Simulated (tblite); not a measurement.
# CH6BrGaO2Si (SMILES C[O][Ga]([Br])[O][SiH3]) at 3 levels

We compute a comparison of 3 runs (GFN2-xTB, GFN1-xTB, IPEA1-xTB) of CH6BrGaO2Si. Input form: a Python script.

The calculation is run with tblite 0.8.0.

5 further runs of the same task are left out: 1 that didn't finish, 4 set aside as unsound or not needed.

### 1 The structure to begin with

CH6BrGaO2Si has 12 atoms, charge 0, and is taken as a singlet. As SMILES, `C[O][Ga]([Br])[O][SiH3]`. The coordinates come from a PBE0-D4/def2-TZVP relaxation. This is one conformer, not always the lowest.

Bond lengths: C1–O2 1.414 Å, O2–Ga3 1.760 Å, Ga3–Br4 2.256 Å, Ga3–O5 1.766 Å, O5–Si6 1.638 Å, C1–H7 1.094 Å, C1–H8 1.095 Å, C1–H9 1.094 Å, Si6–H10 1.485 Å, Si6–H11 1.487 Å, Si6–H12 1.488 Å. Some angles: C1–O2–Ga3 122.0°, O2–Ga3–Br4 120.3°, O2–Ga3–O5 118.2°, Br4–Ga3–O5 121.4°, Ga3–O5–Si6 138.5°, O2–C1–H7 109.3°, O2–C1–H8 113.2°, O2–C1–H9 109.2°, O5–Si6–H10 108.3°, O5–Si6–H11 110.2°.

### 2 Energy and one-electron properties at GFN2-xTB (run 1)

The input, job.py:

```python
import json
import numpy as np
from tblite.interface import Calculator

symbols = ["C", "O", "Ga", "Br", "O", "Si", "H", "H", "H", "H", "H", "H"]
numbers = np.array([6, 8, 31, 35, 8, 14, 1, 1, 1, 1, 1, 1])
positions = np.array([  # bohr
    [-1.739682, -2.501241, 3.718225],
    [-2.805298, -0.171776, 2.960256],
    [-1.604000, 1.558457, 0.387583],
    [-3.384122, 5.266856, -0.733025],
    [1.010248, 0.311049, -1.271408],
    [2.809456, 1.073931, -3.671171],
    [-3.179464, -3.980519, 3.601629],
    [-0.123021, -3.073640, 2.559634],
    [-1.112671, -2.356111, 5.683162],
    [3.718225, -1.290116, -4.880407],
    [5.020624, 2.568705, -2.790748],
    [1.389705, 2.594405, -5.563543],
])

tb = Calculator("GFN2-xTB", numbers, positions, charge=0, uhf=0)
tb.add("bond-orders")
tb.add("molecular-multipoles")
sp = tb.singlepoint()

thr = 0.1
print(f"Total energy: {sp.get('energy') * 627.5095:.8f} kcal/mol")
eps = np.atleast_2d(sp.get("orbital-energies")) * 27.211386
occ = np.atleast_2d(sp.get("orbital-occupations"))
filled = occ.sum(axis=0) if eps.shape[0] == 1 else occ[0]
homo = np.nonzero(filled > 0.5)[0].max()
print(f"HOMO {eps[0, homo]:.4f} eV")
if homo + 1 < eps.shape[1]:
    print(f"LUMO {eps[0, homo + 1]:.4f} eV, gap {eps[0, homo + 1] - eps[0, homo]:.4f} eV")
mu = sp.get("dipole") * 2.541746
print(f"Dipole moment: {np.linalg.norm(mu):.4f} D, components " + " ".join(f"{c:.4f}" for c in mu))
q = sp.get("charges")
print("atom     charge    atomic energy/Eh")
for i, (s, e) in enumerate(zip(symbols, sp.get("energies"))):
    print(f"{s:<2}{i + 1:<3} {q[i]:9.4f} {e:14.6f}")
bo = sp.get("bond-orders")
bo = bo[..., 0] if bo.ndim == 3 else bo
print("Wiberg-Mayer bond orders above {}:".format(thr))
for i in range(len(symbols)):
    for k in range(i):
        if bo[i, k] > thr:
            print(f"  {symbols[k]}{k + 1}-{symbols[i]}{i + 1}  {bo[i, k]:.3f}")
print("traceless quadrupole (xx xy yy xz yz zz, e bohr^2):", np.round(sp.get("quadrupole"), 4))
out = {k: np.asarray(sp.get(k)).tolist() for k in ("energy", "gradient", "charges", "dipole", "orbital-energies", "orbital-occupations", "bond-orders", "energies", "quadrupole")}
out.update(symbols=symbols, positions=(positions * 0.529177210903).tolist())
json.dump(out, open("results.json", "w"))
```

The run is started by

```
$ python job.py
```

Output:

```text
------------------------------------------------------------
  cycle        total energy    energy error   density error
------------------------------------------------------------
      1     -19.99400140880  -2.0099075E+01   4.3139306E-01
      2     -20.49788847583  -5.0388707E-01   2.6529859E-01
      3     -20.51039738739  -1.2508912E-02   1.2903262E-01
      4     -20.51408730237  -3.6899150E-03   6.9317155E-02
      5     -20.51563175936  -1.5444570E-03   3.5263493E-02
      6     -20.51592600620  -2.9424684E-04   2.0011642E-02
[... 9 lines of this table left out ...]
     16     -20.51661904954   6.4469319E-10   2.4655172E-05
     17     -20.51661905073  -1.1873986E-09   1.3824598E-05
------------------------------------------------------------

 total:                                   0.033 sec
Total energy: -12874.37336222 kcal/mol
HOMO -11.7500 eV
LUMO -8.6515 eV, gap 3.0985 eV
Dipole moment: 4.6765 D, components 2.1830 -4.0223 0.9621
atom     charge    atomic energy/Eh
C 1      0.0536      -2.169605
O 2     -0.3118      -4.057238
Ga3      0.2142      -1.419482
Br4      0.0021      -4.102032
O 5     -0.4354      -4.092724
Si6      0.5420      -1.752803
[... 4 lines of this table left out ...]
H 11    -0.0826      -0.496384
H 12    -0.0820      -0.496353
Wiberg-Mayer bond orders above 0.1:
  C1-O2  0.966
  O2-Ga3  1.138
  O2-Br4  0.132
  Ga3-Br4  1.232
  Ga3-O5  1.072
  Br4-O5  0.110
  O5-Si6  1.001
  C1-H7  0.974
  C1-H8  0.955
  C1-H9  0.973
  Si6-H10  0.880
  Si6-H11  0.885
  Si6-H12  0.882
traceless quadrupole (xx xy yy xz yz zz, e bohr^2): [ 0.2588 25.928  -9.4056 -0.3857  3.6873  9.1468]
```

Wall time 0.37 s (1 thread of AMD EPYC, shared host).

Atomic charges (e):

| atom | Mulliken |
| --- | --- |
| C1 | +0.054 |
| O2 | -0.312 |
| Ga3 | +0.214 |
| Br4 | +0.002 |
| O5 | -0.435 |
| Si6 | +0.542 |
| H7 | +0.056 |
| H8 | +0.069 |
| H9 | +0.056 |
| H10 | -0.080 |
| H11 | -0.083 |
| H12 | -0.082 |

### 3 Energy and forces at GFN1-xTB (run 2)

The input, calc.py:

```python
import json
import numpy as np
from tblite.interface import Calculator
from tblite.interface import symbols_to_numbers

geometry = """
C     -0.920600    -1.323600     1.967600
O     -1.484500    -0.090900     1.566500
Ga    -0.848800     0.824700     0.205100
Br    -1.790800     2.787100    -0.387900
O      0.534600     0.164600    -0.672800
Si     1.486700     0.568300    -1.942700
H     -1.682500    -2.106400     1.905900
H     -0.065100    -1.626500     1.354500
H     -0.588800    -1.246800     3.007400
H      1.967600    -0.682700    -2.582600
H      2.656800     1.359300    -1.476800
H      0.735400     1.372900    -2.944100
"""
lines = [l.split() for l in geometry.strip().splitlines()]
symbols = [l[0] for l in lines]
numbers = np.array(symbols_to_numbers(symbols))
positions = np.array([l[1:4] for l in lines], float) / 0.529177210903

calc = Calculator("GFN1-xTB", numbers, positions, charge=0, uhf=0)
wfn = calc.singlepoint()

print(f"Total energy: {wfn.get('energy') * 2625.4996:.8f} kJ/mol")
eps = np.atleast_2d(wfn.get("orbital-energies")) * 27.211386
occ = np.atleast_2d(wfn.get("orbital-occupations"))
filled = occ.sum(axis=0) if eps.shape[0] == 1 else occ[0]
homo = np.nonzero(filled > 0.5)[0].max()
print("  MO   occupation   energy/eV")
for i in range(max(0, homo - 4), min(eps.shape[1], homo + 5)):
    print(f"{i + 1:4d} {filled[i]:10.4f} {eps[0, i]:12.4f}")
mu = wfn.get("dipole") * 2.541746
print(f"|mu|: {np.linalg.norm(mu):.4f} D, components " + " ".join(f"{c:.4f}" for c in mu))
q = wfn.get("charges")
g = wfn.get("gradient")
print("atom     charge      dE/dx        dE/dy        dE/dz   (Eh/bohr)")
for i, s in enumerate(symbols):
    print(f"{s:<2}{i + 1:<3} {q[i]:9.4f} {g[i, 0]:12.7f} {g[i, 1]:12.7f} {g[i, 2]:12.7f}")
print(f"gradient norm {np.linalg.norm(g):.6f} Eh/bohr")
out = {k: np.asarray(wfn.get(k)).tolist() for k in ("energy", "gradient", "charges", "dipole", "orbital-energies", "orbital-occupations")}
out.update(symbols=symbols, positions=(positions * 0.529177210903).tolist())
json.dump(out, open("results.json", "w"))
```

The run is started by

```
$ python calc.py
```

Output:

```text
------------------------------------------------------------
  cycle        total energy    energy error   density error
------------------------------------------------------------
      1     -21.63689630063  -2.1758409E+01   5.7301449E-01
      2     -22.00283082650  -3.6593453E-01   2.7277206E-01
      3     -22.00480268697  -1.9718605E-03   1.1736565E-01
      4     -22.00436165272   4.4103425E-04   2.2455742E-02
      5     -22.00614482784  -1.7831751E-03   6.1629089E-03
      6     -22.00628124124  -1.3641340E-04   2.6952276E-03
      7     -22.00631109750  -2.9856254E-05   3.7479845E-04
      8     -22.00631134038  -2.4288707E-07   1.1994950E-04
      9     -22.00631138190  -4.1514220E-08   6.6471054E-05
     10     -22.00631140144  -1.9542334E-08   8.4560403E-06
------------------------------------------------------------

 total:                                   0.019 sec
Total energy: -57777.56178196 kJ/mol
  MO   occupation   energy/eV
  14     2.0000     -12.5626
  15     2.0000     -12.2886
  16     2.0000     -12.1575
  17     2.0000     -11.9840
  18     2.0000     -11.9421
  19     0.0000      -6.7036
  20     0.0000      -4.4364
  21     0.0000      -4.4218
  22     0.0000      -3.8672
|mu|: 1.8626 D, components 0.5165 -1.6186 0.7632
atom     charge      dE/dx        dE/dy        dE/dz   (Eh/bohr)
C 1      0.1878    0.0008446    0.0044875   -0.0044093
O 2     -0.4987   -0.0021742   -0.0075036    0.0080866
Ga3      0.6277    0.0030906    0.0120999   -0.0126535
Br4     -0.0566    0.0069951   -0.0136347    0.0034966
O 5     -0.4490   -0.0131672   -0.0082032    0.0199320
Si6      0.3631   -0.0011993    0.0056758   -0.0033410
H 7      0.0161    0.0012194    0.0029886   -0.0001895
H 8      0.0294   -0.0013238    0.0009441    0.0005811
H 9      0.0161   -0.0013471    0.0009872   -0.0027498
H 10    -0.0747    0.0039874   -0.0078129   -0.0051972
H 11    -0.0787    0.0078955    0.0049102    0.0024983
H 12    -0.0825   -0.0048212    0.0050611   -0.0060542
gradient norm 0.041456 Eh/bohr
```

It took 0.31 s on 1 thread of AMD EPYC, shared host.

### 4 The polarisability at IPEA1-xTB (run 3)

The input, run.py:

```python
import json
import numpy as np
from tblite.interface import Calculator
from tblite.library import ffi

symbols = ["C", "O", "Ga", "Br", "O", "Si", "H", "H", "H", "H", "H", "H"]
numbers = np.array([6, 8, 31, 35, 8, 14, 1, 1, 1, 1, 1, 1])
positions = np.array([  # bohr
    [-1.739682, -2.501241, 3.718225],
    [-2.805298, -0.171776, 2.960256],
    [-1.604000, 1.558457, 0.387583],
    [-3.384122, 5.266856, -0.733025],
    [1.010248, 0.311049, -1.271408],
    [2.809456, 1.073931, -3.671171],
    [-3.179464, -3.980519, 3.601629],
    [-0.123021, -3.073640, 2.559634],
    [-1.112671, -2.356111, 5.683162],
    [3.718225, -1.290116, -4.880407],
    [5.020624, 2.568705, -2.790748],
    [1.389705, 2.594405, -5.563543],
])

def dipole(field):
    calculator = Calculator("IPEA1-xTB", numbers, positions, charge=0, uhf=0)
    calculator.set("verbosity", 0)
    calculator.set("accuracy", 0.01)
    calculator.add("electric-field", ffi.new("double[3]", list(field)))
    return calculator.singlepoint()

F = 0.001  # field step, atomic units
result = dipole([0.0, 0.0, 0.0])
alpha = np.array([(dipole(F * v).get('dipole') - dipole(-F * v).get('dipole')) / (2 * F) for v in np.eye(3)])
print(f"E = {result.get('energy'):.8f} Eh")
print("polarizability tensor (bohr^3)")
for row in alpha:
    print("".join(f"{v:12.4f}" for v in row))
w = np.linalg.eigvalsh((alpha + alpha.T) / 2)
print("principal values", np.round(w, 3), " isotropic %.3f" % w.mean())
out = {k: np.asarray(result.get(k)).tolist() for k in ("energy", "gradient", "charges", "dipole", "orbital-energies", "orbital-occupations")}
out.update(symbols=symbols, positions=(positions * 0.529177210903).tolist(), alpha=alpha.tolist())
json.dump(out, open("results.json", "w"))
```

The run is started by

```
$ python run.py
```

Output:

```text
E = -22.70235458 Eh
polarizability tensor (bohr^3)
     97.1922     -6.7610    -10.8552
     -6.7612    106.6937    -12.7179
    -10.8555    -12.7175    102.7449
principal values [ 81.558 107.227 117.846]  isotropic 102.210
```

It took 0.49 s on 1 thread of AMD EPYC, shared host.

### 5 Overview of the runs

| run | level | task | accuracy | energy (Eh) | dipole moment (D) | HOMO energy (eV) | LUMO energy (eV) | wall time |
| --- | --- | --- | --- | --- | --- | --- | --- | --- |
| 1 | GFN2-xTB | properties | – | -20.516619 | 4.68 | -11.75 | -8.65 | 0.37 s |
| 2 | GFN1-xTB | gradient | – | -22.006311 | 1.86 | -11.94 | -6.70 | 0.31 s |
| 3 | IPEA1-xTB | polarizability | 0.01 | -22.702355 | 2.18 | -12.47 | -8.23 | 0.49 s |

### 6 Summary of results

| quantity | value |
| --- | --- |
| run 3: total energy | -22.70235 Eh |
| run 3: dipole moment | 2.18 D |
| run 3: HOMO energy | -12.47 eV |
| run 3: LUMO energy | -8.23 eV |
| run 3: HOMO–LUMO gap | 4.24 eV |
| run 3: largest force on an atom | 2.017 eV/Å |
| run 3: mean static polarisability | 102.2 bohr³ |

In words: The dipole moment (its size) runs from 1.86 D (GFN1-xTB) to 4.68 D (GFN2-xTB). The HOMO–LUMO gap runs from 3.10 eV (GFN2-xTB) to 5.24 eV (GFN1-xTB). Force-field and semi-empirical energies have zeros of their own, so their totals don't compare. All runs together took 1.2 s, the longest 0.49 s.
